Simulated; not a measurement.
**B2PLYP/def2-TZVPP run of H2CO (formaldehyde)**

What is the electronic atomisation energy of H2CO (formaldehyde) at B2PLYP/def2-TZVPP? 

Program for the calculation: unnamed code.

45 further runs of the same task are left out: 45 set aside as unsound or not needed.

## 1. The molecule

H2CO: 4 atoms, total charge 0, spin state singlet. SMILES: `C=O`. Geometry: relaxed at PBE0-D4/def2-TZVP.

Bond lengths: C1–O2 1.195 Å, C1–H3 1.109 Å, C1–H4 1.109 Å. Angles: O2–C1–H3 122.0°, O2–C1–H4 122.0°, H3–C1–H4 116.0°.

## 2. A single-point energy at B2PLYP/def2-TZVPP

Input file job.yaml:

```yaml
crystal:
  periodic: [false, false, false]
  atoms:
    - {symbol: C, position_ang: [-0.002800, -0.002200, -0.003300]}
    - {symbol: O, position_ang: [0.692000, 0.544400, 0.801300]}
    - {symbol: H, position_ang: [-0.544800, 0.559700, -0.790500]}
    - {symbol: H, position_ang: [-0.144300, -1.101900, -0.007500]}
basis:
  gaussian: {orbitals: def2-TZVPP}
hamiltonian: {xc: {name: B2PLYP}}
output: {orbitals: {seedname: orbitals}}
correlation: {frozen_orbitals: {C: 1, H: 0, O: 1}}
accuracy: high
```

Run with:

```sh
dft run job.yaml --threads 1 --pin off --max-ram 3480MiB --events-out events.jsonl --progress --plain --runs-dir runs
```

The program printed:

```text
Warning: RAYON_NUM_THREADS=1 ignored (pool sized by the plan → 1); use --threads N
Functional definition: B2PLYP
  name "B2PLYP"
  parameter a = 0.53
  parameter c = 0.27
  exchange = (1 - a)*b88_x + a*exact_x
  correlation = (1 - c)*lyp_c + c*(mp2_os + mp2_ss)
1489 factors; integrals over basis functions are off by at most 3.3e-9 eV
mean field evaluation 1: about -3109.0515 eV, gradient 3.6e1 eV
mean field evaluation 2: about -3109.0520 eV, gradient 3.6e1 eV
mean field evaluation 4: about -3111.2847 eV, gradient 4.4e0 eV
mean field evaluation 8: about -3111.3282 eV, gradient 7.4e-2 eV
mean field evaluation 16: about -3111.3282 eV, gradient 7.6e-7 eV
mean field -3111.32821501 eV, -114.3392029676 hartree, gradient 6.8e-8 eV, S^2 0.000000; 0 other end points of the search recorded, 0 dependent functions left out
2 core orbitals not correlated: weight in the atoms' cores, before any rotation towards them, 1.000 or more for the frozen orbitals, at most 0.000 for the correlated occupied ones
reference -3111.32823471 eV, -114.3392036915 hartree; 6, 6 occupied and 82, 82 virtual orbitals, 1489 factors
second order -13.02135196 eV of doubles, -0.00000000 eV of singles
Total energy: -3114.84399974 eV, -114.4684056733 hartree
```

Wall time 3.9 s (1 thread of Arm Neoverse V1, shared host); peak memory 0.17 GiB.

## 3. The C atom, same level

Input file job.yaml:

```yaml
crystal:
  periodic: [false, false, false]
  atoms:
    - {symbol: C, position_ang: [0.000000, 0.000000, 0.000000]}
basis:
  gaussian:
    orbitals: def2-TZVPP
magnetization:
  spin_polarized: true
  initial_magnetization: 2
hamiltonian:
  xc: {name: B2PLYP}
correlation:
  frozen_orbitals: {C: 1}
accuracy: high
```

Run the same way, it converges to -37.82703 Eh (log not shown).

## 4. The H atom, same level

Input file job.yaml:

```yaml
crystal:
  periodic: [false, false, false]
  atoms:
    - {symbol: H, position_ang: [0.000000, 0.000000, 0.000000]}
basis:
  gaussian: {orbitals: def2-TZVPP}
magnetization: {spin_polarized: true, initial_magnetization: 1}
hamiltonian: {xc: {name: B2PLYP}}
correlation: {frozen_orbitals: {H: 0}}
accuracy: high
```

Run the same way, it converges to -0.49861 Eh (log not shown).

## 5. The O atom

Input file molecule.yaml:

```yaml
crystal:
  periodic: [false, false, false]
  atoms:
    - {symbol: O, position_ang: [0.000000, 0.000000, 0.000000]}
basis:
  gaussian: {orbitals: def2-TZVPP}
magnetization: {spin_polarized: true, initial_magnetization: 2}
hamiltonian: {xc: {name: B2PLYP}}
correlation: {frozen_orbitals: {O: 1}}
accuracy: high
```

Run the same way, it converges to -75.05191 Eh (log not shown).

## 6. Outcome

Level: B2PLYP/def2-TZVPP, 2 core orbitals frozen.

| quantity | value |
| --- | --- |
| molecule: total energy | -114.46841 Eh |
| molecule: HOMO energy (SCF part's orbitals) | -9.42 eV |
| molecule: LUMO energy (SCF part's orbitals) | 0.39 eV |
| molecule: HOMO–LUMO gap (SCF part's orbitals) | 9.80 eV |
| C atom: total energy | -37.82703 Eh |
| C atom: ⟨S²⟩ | 2.006 |
| H atom: total energy | -0.49861 Eh |
| H atom: ⟨S²⟩ | 0.750 |
| O atom: total energy | -75.05191 Eh |
| O atom: ⟨S²⟩ | 2.005 |
| electronic atomisation energy | 16.116 eV |

What this shows: Taking the molecule apart into free atoms costs 16.12 eV (1555 kJ/mol), before zero-point energy and without spin-orbit coupling.
